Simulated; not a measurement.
# HfPbO3: one candidate of a structure search

Where does this trial cell of HfPbO3 go when cell and atoms are let free?

Program: an electronic-structure code. Level of theory: DFT PBE, scalar-relativistic, plane waves, PAW. These are calculated values, not measurements.

1 further run of the same task is left out (it didn't finish).

## Step 1: The structure to begin with

Symmetry: P6/mmm, No. 191, hexagonal system. Conventional cell: a = 4.116 Å, b = 4.116 Å, c = 6.374 Å, α = 90.00°, β = 90.00°, γ = 120.00°. Hf (site symmetry 6/mmm) is surrounded by 2 Pb at 3.19 Å. Pb (site symmetry 6/mmm) is surrounded by 6 O at 2.06 Å. Around O (site symmetry mmm) lie 4 O at 2.06 Å and 2 Pb at 2.06 Å.

Coordinates:

```
Hf Pb O
1.0
     4.11583    0.00000    0.00000
    -2.05791    3.56441    0.00000
     0.00000    0.00000    6.37445
Hf Pb O
1 1 3
Cartesian
  0.0000 0.0000 0.0000
  0.0000 0.0000 3.1872
  2.0579 0.0000 3.1872
  -1.0290 1.7822 3.1872
  1.0290 1.7822 3.1872
```

Recipe of the guess: random cell by space group and Wyckoff sites (P6/mmm, No. 191). Lengths come from tabulated atomic sizes and are only a guess.

## Step 2: The guess as it stands, on a coarse mesh

Contents of input.yaml:

```yaml
crystal:
  lattice:
    - [4.11582694, 0.0, 0.0]
    - [-2.05791347, 3.56441068, 0.0]
    - [0.0, 0.0, 6.37444677]
  atoms:
    - { symbol: Hf, position: [0.0, 0.0, 0.0] }
    - { symbol: Pb, position: [0.0, 0.0, 0.5] }
    - { symbol: O, position: [0.5, 0.0, 0.5] }
    - { symbol: O, position: [0.0, 0.5, 0.5] }
    - { symbol: O, position: [0.5, 0.5, 0.5] }
basis:
  ecutwfc: 420
kpoints:
  mp_grid: { grid: [6, 6, 4] }
hamiltonian:
  xc: pbe
scf:
  occupations: { method: gaussian, width: 0.1 }
  lower_state_search: "off"
output:
  forces: true
  stress: true
  eigenvalues: true
```

The run is started by

```
dft run input.yaml --threads 1 --pin off --max-ram 2560MiB --backend cpu --events-out ev --progress --plain --runs-dir out
```

The program printed, shortened:

```text
Warning: RAYON_NUM_THREADS=1 ignored (pool sized by the plan → 1); use --threads N
[...]
Pseudopotentials: kind: paw
Pseudopotential: Hf, paw, valence charge 26, recommended cutoff 420 eV (normal), Hf.paw
Pseudopotential: Pb, paw, valence charge 14, recommended cutoff 420 eV (normal), Pb.paw
Pseudopotential: O, paw, valence charge 6, recommended cutoff 420 eV (normal), O.paw
Functional definition: PBE
[...]
Crystal: 5 atoms, lattice volume = 93.516 Å³
Basis set: ecut = 420 eV, 1797 PW (Γ), exchange–correlation on 60×60×90 points (8 copies of the dense FFT grid, shifted against one another)
Bands: 35, of which v1, the nominal top of the filled ones, is band 29 counted from 1 (28 counted from 0)
Symmetry: 24 space group operations
Space group: P6/mmm (ITA 191), of the structure as read, at distance tolerance 4.5e-5 Å
k-points: 21 of 144
[...]
SCF iter   1: F=—  HF=-29314.312657 eV  |F-HF|=—  |Δ(HF+E_count)|=         —  Δρ=5.50e-3  dr2=2.28e-2  ethr=1.77e-3  ⟨swp⟩=6.7  Hψ=3060  notcnv=0
[...]
SCF iter   8: F=-29314.309394 eV  HF=-29314.309394 eV  |F-HF|=4.27e-8  |Δ(HF+E_count)|=   1.99e-8  Δρ=4.59e-6  dr2=4.67e-8  ethr=1.72e-10  ⟨swp⟩=9.6  Hψ=3280  notcnv=0
[...]
SCF converged after 8 iterations
Free energy (F): -29314.309394 eV
[...]
E sigma→0 (E₀):  -29314.292607 eV
Entropy (-TS):   -0.033573 eV (-6.715 meV/atom)
Fermi energy:    9.335862 eV
[...]
--- Forces (eV/Å), atoms counted from 1 ---
  atom   1  Hf     0.00000000    -0.00000000     0.00000000
  atom   2  Pb     0.00000000    -0.00000000     0.00000000
  atom   3  O     -0.00000000     0.00000000     0.00000000
  atom   4  O      0.00000000     0.00000000     0.00000000
  atom   5  O     -0.00000000     0.00000000     0.00000000
[...]
--- Stress (GPa, compression-positive) ---
       36.313104      -0.000000       0.000000
        0.000000      36.313104       0.000000
        0.000000       0.000000      -1.671867
  P = ⅓ Tr σ = 23.6514 GPa (236.514 kbar)
--- Band table (eV; the first three rows and the last of 21) ---
[...]
```

Wall time 4.5 s (1 thread of Arm Neoverse V2, shared host); peak memory 0.38 GiB.

The probe gives pressure 23.7 GPa, largest force 0.00 eV/Å, gap on this mesh none (metal). A guess like this is first relaxed loosely on the coarse mesh.

## Step 3: Rough relaxation on the coarse mesh

input.yaml: that of step 2 with these lines changed.

```diff
@@ -24 +24,6 @@
   eigenvalues: true
+relax:
+  adjacent_minimum: "off"
+  f_tol: 0.04
+  max_steps: 70
+  cell: { stress_tol: 0.4 }
```

The run is started by

```
dft run input.yaml --threads 1 --pin off --max-ram 2560MiB --backend cpu --events-out ev --progress --plain --runs-dir out
```

The program printed:

```text
Warning: RAYON_NUM_THREADS=1 ignored (pool sized by the plan → 1); use --threads N
Engine: dft, aarch64-unknown-linux-gnu
Pseudopotentials: kind: paw
Pseudopotential: Hf, paw, valence charge 26, recommended cutoff 420 eV (normal), Hf.paw
Pseudopotential: Pb, paw, valence charge 14, recommended cutoff 420 eV (normal), Pb.paw
Pseudopotential: O, paw, valence charge 6, recommended cutoff 420 eV (normal), O.paw
Functional definition: PBE
  parameter kappa = 0.804
  parameter beta = 0.06672455060314922
  exchange = pbe_x(kappa = kappa, mu = beta*pi^2/3)
  correlation = pbe_c(beta = beta)
Crystal: 5 atoms, lattice volume = 93.516 Å³
Basis set: ecut = 420 eV, 1797 PW (Γ), exchange–correlation on 60×60×90 points (8 copies of the dense FFT grid, shifted against one another)
Bands: 35, of which v1, the nominal top of the filled ones, is band 29 counted from 1 (28 counted from 0)
Symmetry: 24 space group operations
Space group: P6/mmm (ITA 191), of the structure as read, at distance tolerance 4.5e-5 Å
k-points: 21 of 144
Non-local potential: Hf, projectors of the file, l = 0: 3, l = 1: 2, l = 2: 2, l = 3: 3
Non-local potential: Pb, projectors of the file, l = 0: 2, l = 1: 2, l = 2: 2, l = 3: 2
Non-local potential: O, projectors of the file, l = 0: 2, l = 1: 2, l = 2: 1
PAW form: soft (Blöchl's): semilocal exchange-correlation on the pseudo side does not see the compensation charge
PAW one-centre angular grid: Hf, 590 points (default); XC on 64 Gauss nodes
PAW one-centre angular grid: Pb, 590 points (default); XC on 64 Gauss nodes
PAW one-centre angular grid: O, 110 points (default); XC on 64 Gauss nodes
Initial density: superposition of atomic densities (neutral atoms: chi_scale 0, normalization atom), corrected by the library's trained network
Initial wavefunctions: pseudopotential atomic-orbital guess
Functional: x = pbe(κ = 0.804, μ = 0.2195149727645171), c = pbe(β = 0.06672455060314922)
SCF iter   1: F=—  HF=-29314.312657 eV  |F-HF|=—  |Δ(HF+E_count)|=         —  Δρ=5.50e-3  dr2=2.28e-2  ethr=1.77e-3  ⟨swp⟩=6.7  Hψ=3060  notcnv=0
preconditioner: auto → LDOS  [metal: Δε(μ)=0.034 eV  Ē_g=11.908 eV  σ=0.100 eV  W_gap=0.19  n_scr=22 (ndim 8)  ℏωp=27.2 eV  f_vac=0.054  D(μ)=6.59/eV (n_scr^D=72)  β→1.0]
SCF iter   2: F=—  HF=-29314.311037 eV  |F-HF|=—  |Δ(HF+E_count)|=   1.62e-3  Δρ=2.64e-3  dr2=5.88e-3  ethr=3.93e-5  ⟨swp⟩=2.8  Hψ=1672  notcnv=0  defer=8
SCF iter   3: F=—  HF=-29314.309411 eV  |F-HF|=—  |Δ(HF+E_count)|=   1.63e-3  Δρ=7.18e-4  dr2=4.54e-4  ethr=1.01e-5  ⟨swp⟩=2.4  Hψ=1380  notcnv=0  defer=8
SCF iter   4: F=—  HF=-29314.309295 eV  |F-HF|=—  |Δ(HF+E_count)|=   1.16e-4  Δρ=2.25e-4  dr2=3.33e-5  ethr=7.82e-7  ⟨swp⟩=2.6  Hψ=1406  notcnv=0  defer=8
SCF iter   5: F=—  HF=-29314.309392 eV  |F-HF|=—  |Δ(HF+E_count)|=   9.72e-5  Δρ=9.85e-5  dr2=1.32e-5  ethr=5.75e-8  ⟨swp⟩=2.8  Hψ=1402  notcnv=0  defer=8
SCF iter   6: F=—  HF=-29314.309393 eV  |F-HF|=—  |Δ(HF+E_count)|=   7.26e-7  Δρ=4.41e-5  dr2=2.60e-6  ethr=2.27e-8  ⟨swp⟩=2.3  Hψ=1351  notcnv=0  defer=8
SCF iter   7: F=—  HF=-29314.309394 eV  |F-HF|=—  |Δ(HF+E_count)|=   9.06e-7  Δρ=1.13e-5  dr2=2.40e-7  ethr=4.49e-9  ⟨swp⟩=2.8  Hψ=1379  notcnv=0  defer=8
SCF iter   8: F=-29314.309394 eV  HF=-29314.309394 eV  |F-HF|=4.27e-8  |Δ(HF+E_count)|=   1.99e-8  Δρ=4.59e-6  dr2=4.67e-8  ethr=1.72e-10  ⟨swp⟩=9.6  Hψ=3280  notcnv=0
SCF 1 converged in 8 iterations: F = -29314.309394 eV  dr2 = 4.67e-8
relax step   1: F+E_penalty+E_count = -29314.30939368 eV  Δ(F+E_penalty+E_count) = +0.000e0 eV  max|allowed force component| = 1.058e-30 eV/Å  Δτ_max = 0.0000 Å  P = +23.651 GPa  Ω = 93.516 Å³  (8 SCF iters, dr2 threshold 1.00e-7 eV, accepted)
Crystal: 5 atoms, lattice volume = 102.194 Å³
Basis set: ecut = 420 eV, 1995 PW (Γ), exchange–correlation on 60×60×90 points (8 copies of the dense FFT grid, shifted against one another)
Initial density: handed on by an earlier stage of this run
Initial wavefunctions: those handed on with the density
SCF iter   1: F=—  HF=-29316.253056 eV  |F-HF|=—  |Δ(HF+E_count)|=         —  Δρ=3.77e-2  dr2=6.22e0  ethr=3.10e-3  ⟨swp⟩=7.3  Hψ=3299  notcnv=0
preconditioner: auto → LDOS  [metal: Δε(μ)=0.093 eV  Ē_g=11.685 eV  σ=0.100 eV  W_gap=0.41  n_scr=22 (ndim 8)  ℏωp=26.0 eV  f_vac=0.080  D(μ)=7.86/eV (n_scr^D=96)  β→1.0]
SCF iter   2: F=—  HF=-29315.747981 eV  |F-HF|=—  |Δ(HF+E_count)|=   5.05e-1  Δρ=2.11e-2  dr2=1.20e0  ethr=3.10e-3  ⟨swp⟩=2.7  Hψ=1031  notcnv=0  defer=16
SCF iter   3: F=—  HF=-29315.745276 eV  |F-HF|=—  |Δ(HF+E_count)|=   2.71e-3  Δρ=9.31e-3  dr2=8.86e-2  ethr=2.07e-3  ⟨swp⟩=2.2  Hψ=1193  notcnv=0  defer=16
SCF iter   4: F=—  HF=-29315.720809 eV  |F-HF|=—  |Δ(HF+E_count)|=   2.45e-2  Δρ=3.59e-3  dr2=1.21e-2  ethr=1.53e-4  ⟨swp⟩=3.0  Hψ=1773  notcnv=0  defer=12
SCF iter   5: F=—  HF=-29315.708407 eV  |F-HF|=—  |Δ(HF+E_count)|=   1.24e-2  Δρ=1.43e-3  dr2=3.02e-3  ethr=2.09e-5  ⟨swp⟩=2.2  Hψ=1379  notcnv=0  defer=12
SCF iter   6: F=—  HF=-29315.708200 eV  |F-HF|=—  |Δ(HF+E_count)|=   2.07e-4  Δρ=4.29e-4  dr2=2.46e-4  ethr=5.21e-6  ⟨swp⟩=2.6  Hψ=1314  notcnv=0  defer=12
SCF iter   7: F=—  HF=-29315.708318 eV  |F-HF|=—  |Δ(HF+E_count)|=   1.18e-4  Δρ=2.22e-4  dr2=6.23e-5  ethr=4.24e-7  ⟨swp⟩=2.0  Hψ=1340  notcnv=0  defer=12
SCF iter   8: F=—  HF=-29315.708320 eV  |F-HF|=—  |Δ(HF+E_count)|=   2.20e-6  Δρ=6.95e-5  dr2=9.33e-6  ethr=1.07e-7  ⟨swp⟩=2.1  Hψ=1128  notcnv=0  defer=12
SCF iter   9: F=—  HF=-29315.708323 eV  |F-HF|=—  |Δ(HF+E_count)|=   2.53e-6  Δρ=2.18e-5  dr2=7.30e-7  ethr=1.61e-8  ⟨swp⟩=2.1  Hψ=929  notcnv=0  defer=12
SCF iter  10: F=-29315.708323 eV  HF=-29315.708323 eV  |F-HF|=1.06e-8  |Δ(HF+E_count)|=   5.86e-8  Δρ=4.28e-6  dr2=2.54e-8  ethr=8.62e-10  ⟨swp⟩=8.6  Hψ=3386  notcnv=0
SCF 2 converged in 10 iterations: F = -29315.708323 eV  dr2 = 2.54e-8
relax step   2: F+E_penalty+E_count = -29315.70832292 eV  Δ(F+E_penalty+E_count) = -1.399e0 eV  max|allowed force component| = 1.287e-29 eV/Å  Δτ_max = 0.0000 Å  P = +8.334 GPa  Ω = 102.194 Å³  energy of the carried Pulay correction = -1.656e-2 eV  (10 SCF iters, dr2 threshold 5.00e-7 eV, accepted)
Crystal: 5 atoms, lattice volume = 103.778 Å³
Basis set: ecut = 420 eV, 2043 PW (Γ), exchange–correlation on 60×60×90 points (8 copies of the dense FFT grid, shifted against one another)
iter 1 solved again at ethr=1.21e-3 eV; its pass at ethr=3.10e-3 eV (dr2=7.03e-1 eV) is discarded
SCF iter   1: F=—  HF=-29316.317045 eV  |F-HF|=—  |Δ(HF+E_count)|=         —  Δρ=1.35e-2  dr2=7.08e-1  ethr=1.21e-3  ⟨swp⟩=1.0  Hψ=4324  notcnv=0
preconditioner: auto → LDOS  [metal: Δε(μ)=0.101 eV  Ē_g=11.393 eV  σ=0.100 eV  W_gap=0.47  n_scr=22 (ndim 8)  ℏωp=25.8 eV  f_vac=0.072  D(μ)=2.71/eV (n_scr^D=22)  β→1.0]
SCF iter   2: F=—  HF=-29316.172317 eV  |F-HF|=—  |Δ(HF+E_count)|=   1.45e-1  Δρ=7.66e-3  dr2=4.69e-2  ethr=1.21e-3  ⟨swp⟩=2.6  Hψ=1334  notcnv=0
SCF iter   3: F=—  HF=-29316.170922 eV  |F-HF|=—  |Δ(HF+E_count)|=   1.40e-3  Δρ=3.21e-3  dr2=1.13e-2  ethr=8.09e-5  ⟨swp⟩=2.0  Hψ=1578  notcnv=0  defer=7
SCF iter   4: F=—  HF=-29316.167533 eV  |F-HF|=—  |Δ(HF+E_count)|=   3.39e-3  Δρ=1.47e-3  dr2=4.86e-3  ethr=1.95e-5  ⟨swp⟩=2.1  Hψ=1334  notcnv=0  defer=7
SCF iter   5: F=—  HF=-29316.166988 eV  |F-HF|=—  |Δ(HF+E_count)|=   5.46e-4  Δρ=3.07e-4  dr2=1.53e-4  ethr=8.38e-6  ⟨swp⟩=2.0  Hψ=1161  notcnv=0  defer=7
SCF iter   6: F=—  HF=-29316.167054 eV  |F-HF|=—  |Δ(HF+E_count)|=   6.66e-5  Δρ=9.55e-5  dr2=1.72e-5  ethr=2.63e-7  ⟨swp⟩=2.0  Hψ=1330  notcnv=0  defer=6
SCF iter   7: F=—  HF=-29316.167054 eV  |F-HF|=—  |Δ(HF+E_count)|=   1.25e-7  Δρ=4.72e-5  dr2=3.15e-6  ethr=2.97e-8  ⟨swp⟩=2.0  Hψ=1314  notcnv=0  defer=6
SCF iter   8: F=-29316.167054 eV  HF=-29316.167055 eV  |F-HF|=3.55e-7  |Δ(HF+E_count)|=   3.21e-7  Δρ=2.16e-5  dr2=4.07e-7  ethr=8.62e-10  ⟨swp⟩=6.8  Hψ=4252  notcnv=0
SCF 3 converged in 8 iterations: F = -29316.167054 eV  dr2 = 4.07e-7
relax step   3: F+E_penalty+E_count = -29316.16705436 eV  Δ(F+E_penalty+E_count) = -4.587e-1 eV  max|allowed force component| = 2.163e-30 eV/Å  Δτ_max = 0.0000 Å  P = +2.976 GPa  Ω = 103.778 Å³  energy of the carried Pulay correction = -1.617e-2 eV  (8 SCF iters, dr2 threshold 5.00e-7 eV, accepted)
[... 13 lines left out ...]
relax step   4: F+E_penalty+E_count = -29316.21803476 eV  Δ(F+E_penalty+E_count) = -5.098e-2 eV  max|allowed force component| = 3.718e-29 eV/Å  Δτ_max = 0.0000 Å  P = +0.601 GPa  Ω = 105.546 Å³  energy of the carried Pulay correction = -1.849e-2 eV  (8 SCF iters, dr2 threshold 5.00e-7 eV, accepted)
[... 10 lines left out ...]
relax step   5: F+E_penalty+E_count = -29316.21774484 eV  Δ(F+E_penalty+E_count) = +2.899e-4 eV  max|allowed force component| = 1.134e-28 eV/Å  Δτ_max = 0.0000 Å  P = -0.046 GPa  Ω = 106.416 Å³  energy of the carried Pulay correction = -2.023e-2 eV  (6 SCF iters, dr2 threshold 5.00e-7 eV, accepted)
[... 13 lines left out ...]
relax step   6: F+E_penalty+E_count = -29316.32907070 eV  Δ(F+E_penalty+E_count) = -1.113e-1 eV  max|allowed force component| = 1.253e-28 eV/Å  Δτ_max = 0.0000 Å  P = +1.332 GPa  Ω = 106.416 Å³  stress off target by 1.95e0 GPa  SCF on the basis re-selected at this cell (its energy is not comparable with the rows above)  (8 SCF iters)
[... 13 lines left out ...]
relax step   7: F+E_penalty+E_count = -29316.33743825 eV  Δ(F+E_penalty+E_count) = -8.368e-3 eV  max|allowed force component| = 3.200e-28 eV/Å  Δτ_max = 0.0000 Å  P = +0.246 GPa  Ω = 107.846 Å³  energy of the carried Pulay correction = -2.969e-3 eV  (7 SCF iters, dr2 threshold 5.00e-7 eV, accepted)
iter 1 solved again at ethr=2.67e-7 eV; its pass at ethr=3.10e-3 eV (dr2=1.55e-4 eV) is discarded
SCF iter   1: F=—  HF=-29316.340457 eV  |F-HF|=—  |Δ(HF+E_count)|=         —  Δρ=1.12e-4  dr2=3.32e-6  ethr=2.67e-7  ⟨swp⟩=3.9  Hψ=5090  notcnv=0
preconditioner: auto → LDOS  [metal: Δε(μ)=0.029 eV  Ē_g=11.076 eV  σ=0.100 eV  W_gap=0.16  n_scr=22 (ndim 8)  ℏωp=25.3 eV  f_vac=0.082  D(μ)=3.79/eV (n_scr^D=22)  β→1.0]
SCF iter   2: F=—  HF=-29316.340519 eV  |F-HF|=—  |Δ(HF+E_count)|=   6.11e-5  Δρ=5.34e-5  dr2=3.87e-6  ethr=5.73e-9  ⟨swp⟩=2.0  Hψ=1263  notcnv=0
SCF iter   3: F=—  HF=-29316.340518 eV  |F-HF|=—  |Δ(HF+E_count)|=   6.68e-7  Δρ=7.79e-6  dr2=2.46e-8  ethr=5.73e-9  ⟨swp⟩=2.6  Hψ=1170  notcnv=0
SCF iter   4: F=—  HF=-29316.340518 eV  |F-HF|=—  |Δ(HF+E_count)|=   2.84e-7  Δρ=4.63e-6  dr2=3.10e-8  ethr=5.52e-12  ⟨swp⟩=6.2  Hψ=3250  notcnv=0
SCF iter   5: F=-29316.340518 eV  HF=-29316.340518 eV  |F-HF|=9.82e-10  |Δ(HF+E_count)|=   1.09e-8  Δρ=1.00e-6  dr2=1.34e-9  ethr=5.52e-12  ⟨swp⟩=3.0  Hψ=3067  notcnv=0
SCF 8 converged in 5 iterations: F = -29316.340518 eV  dr2 = 1.34e-9
relax step   8: F+E_penalty+E_count = -29316.34051812 eV  Δ(F+E_penalty+E_count) = -3.080e-3 eV  max|allowed force component| = 3.176e-28 eV/Å  Δτ_max = 0.0000 Å  P = +0.255 GPa  Ω = 107.846 Å³  stress off target by 3.41e-1 GPa  SCF on the basis re-selected at this cell (its energy is not comparable with the rows above)  (5 SCF iters)
basis re-selected at this cell: Δ(F+E_penalty+E_count) = -3.080e-3 eV, ΔP = +0.009 GPa vs the last step (what re-selecting the basis moved, of the pressure what is left beyond the Pulay correction that the steps carried, after the strain that the cell walked since its last selection, with what the two solves' SCF thresholds leave and, on support functions, any second-order correction that the steps lacked; it is no measure of the basis error at this ecutwfc). This SCF's stress stands 3.41e-1 GPa from its target on what of the cell is left free (relax.cell.stress_tol is 4.00e-1 GPa) and its largest allowed force component is 3.18e-28 eV/Å (relax.f_tol is 4.00e-2 eV/Å): within both
SCF converged after 5 iterations
Free energy (F): -29316.340518 eV
Harris-Foulkes:  -29316.340518 eV  (|F-HF|=9.82e-10)
Internal energy: -29316.321539 eV  (E = F + TS)
E sigma→0 (E₀):  -29316.331028 eV
Entropy (-TS):   -0.018979 eV (-3.796 meV/atom)
Fermi energy:    7.204441 eV
--- Per-component energies (eV) ---
  E_band       = -430.341729
  E_kinetic    = 1219.055260
  E_local      = -9549.932865  (includes V_loc(G=0)·N_el)
  E_nonlocal   = -746.246548
  E_hartree    = 4168.452944
  E_xc         = -731.362462
  E_vxc        = -666.806500  (∫ρ·V_xc dr)
  E_paw        = -17809.028278  (= ΣΔE_a)
  E_vpaw       = 976.673063  (= ΣTr[D̂ρ^β])
  E_aug_tail   = 0.006846  (compensation charges beyond the density's cutoff)
  E_ewald      = -5867.266435
  E_smearing   = -0.018979  (= −TS)
  E_closure    = 0.000000  (closes the sum)
  Σ components = -29316.340518   (vs F -29316.340518, Δ=0.00e0)
--- Forces (eV/Å), atoms counted from 1 ---
  atom   1  Hf    -0.00000000     0.00000000     0.00000000
  atom   2  Pb     0.00000000    -0.00000000     0.00000000
  atom   3  O      0.00000000    -0.00000000     0.00000000
  atom   4  O      0.00000000    -0.00000000     0.00000000
  atom   5  O      0.00000000    -0.00000000     0.00000000
  max |Σ_I F_I| component: 5.39e-28 eV/Å
--- Stress (GPa, compression-positive) ---
        0.341072       0.000000       0.000000
        0.000000       0.341072      -0.000000
        0.000000      -0.000000       0.083116
  P = ⅓ Tr σ = 0.2551 GPa (2.551 kbar)
--- Band table (eV; the first three rows and the last of 21) ---
  k-point 0: bands = ["-57.1566", "-25.7844", "-25.7844", "-25.4801", "-12.0593", "-10.2804", "-10.2804", "-8.8352", "-8.8352", "-8.7163", "-7.2347", "-7.2347", "-7.2218", "-7.2202", "-7.1606", "-7.1606", "-7.0482", "-7.0482", "-6.9981", "1.3357", "1.5627", "1.5627", "1.8842", "2.9817", "4.9463", "5.8919", "5.8919", "6.3734", "7.4842", "7.4842", "7.9713", "7.9713", "8.0300", "8.0300", "9.1154"]
  k-point 1: bands = ["-57.1566", "-25.7845", "-25.7845", "-25.4826", "-12.0588", "-10.2803", "-10.2803", "-8.8341", "-8.8341", "-8.6846", "-7.2347", "-7.2347", "-7.2218", "-7.2202", "-7.1605", "-7.1605", "-7.0468", "-7.0468", "-6.9917", "1.5307", "1.5491", "1.5491", "1.8850", "2.6440", "5.3197", "5.8376", "5.8376", "6.3736", "7.1894", "7.5651", "7.5651", "7.9250", "7.9250", "8.0781", "8.0781"]
  k-point 2: bands = ["-57.1566", "-25.7845", "-25.7845", "-25.4849", "-12.0583", "-10.2802", "-10.2802", "-8.8331", "-8.8331", "-8.6527", "-7.2346", "-7.2346", "-7.2218", "-7.2202", "-7.1604", "-7.1604", "-7.0453", "-7.0453", "-6.9850", "1.5359", "1.5359", "1.8863", "2.0105", "2.0790", "5.6593", "5.7879", "5.7879", "6.3135", "6.3743", "7.6418", "7.6418", "7.8990", "7.8990", "8.1065", "8.1065"]
  k-point 20: bands = ["-57.1565", "-25.7890", "-25.7890", "-25.4842", "-10.7136", "-10.7136", "-9.8243", "-8.8514", "-8.8514", "-8.5552", "-8.5488", "-8.5488", "-7.2217", "-7.2207", "-7.1602", "-7.1602", "-7.0458", "-7.0458", "-6.9868", "-1.2626", "4.0086", "4.0086", "4.0287", "4.6402", "4.6402", "5.3574", "5.3574", "6.4602", "7.2030", "7.5443", "7.5443", "7.5783", "7.5783", "7.8674", "8.0910"]
--- Relaxed structure (6 steps of the walk, 6 accepted, 2 SCFs on fresh bases) ---
  F+E_penalty+E_count = -29316.34051812 eV   max|allowed force component| = 3.176e-28 eV/Å   (the final SCF, on the basis selected at the relaxed cell)
  cell:  # Å, volume = 107.8456 Å³
    - [4.578014836107982, -1.4553045854270093e-35, 0.0]
    - [-2.289007418053991, 3.9646771469715656, 0.0]
    - [0.0, 0.0, 5.941792613615248]
  atoms:
    - { symbol: Hf, position: [1.0092899562928707e-35, 6.303758090102925e-36, 0.0] }
    - { symbol: Pb, position: [2.7979951220898847e-35, -1.1706979310191145e-35, 0.5000000000000001] }
    - { symbol: O, position: [0.5, 3.550085192261089e-35, 0.5000000000000001] }
    - { symbol: O, position: [0.0, 0.5, 0.5000000000000001] }
    - { symbol: O, position: [0.5, 0.5, 0.5000000000000001] }
```

It took 42 s on 1 thread of Arm Neoverse V2, shared host; peak memory 0.41 GiB.

Step by step:

| step | E - E(step 1) (eV/cell) | largest force component (eV/Å) | pressure (GPa) | volume (Å³) |
| --- | --- | --- | --- | --- |
| 1 | 0.0000 | 0.0000 | 23.65 | 93.52 |
| 2 | -1.3989 | 0.0000 | 8.33 | 102.19 |
| 3 | -1.8577 | 0.0000 | 2.98 | 103.78 |
| 4 | -1.9086 | 0.0000 | 0.60 | 105.55 |
| 5 | -1.9084 | 0.0000 | -0.05 | 106.42 |
| 6 | -2.0197 | 0.0000 | 1.33 | 106.42 |
| 7 | -2.0280 | 0.0000 | 0.25 | 107.85 |
| 8 | -2.0311 | 0.0000 | 0.26 | 107.85 |

Step 1 is the start. Steps 6, 8 each repeat the geometry before them on a plane-wave basis chosen anew, so the energy can jump there without any move.

|  | before | after | change |
| --- | --- | --- | --- |
| a (Å) | 4.116 | 4.578 | +11.2 % |
| b (Å) | 4.116 | 4.578 | +11.2 % |
| c (Å) | 6.374 | 5.942 | -6.8 % |
| volume (Å³/atom) | 18.70 | 21.57 | +15.3 % |
| shortest distance (Å) | 2.058 | 2.289 | +11.2 % |
| space group (0.01 Å) | P6/mmm | P6/mmm | same |

Forces and stress were held to the start's 24 operations: a distortion of lower symmetry was not tested.

[end of part 1 of 2]
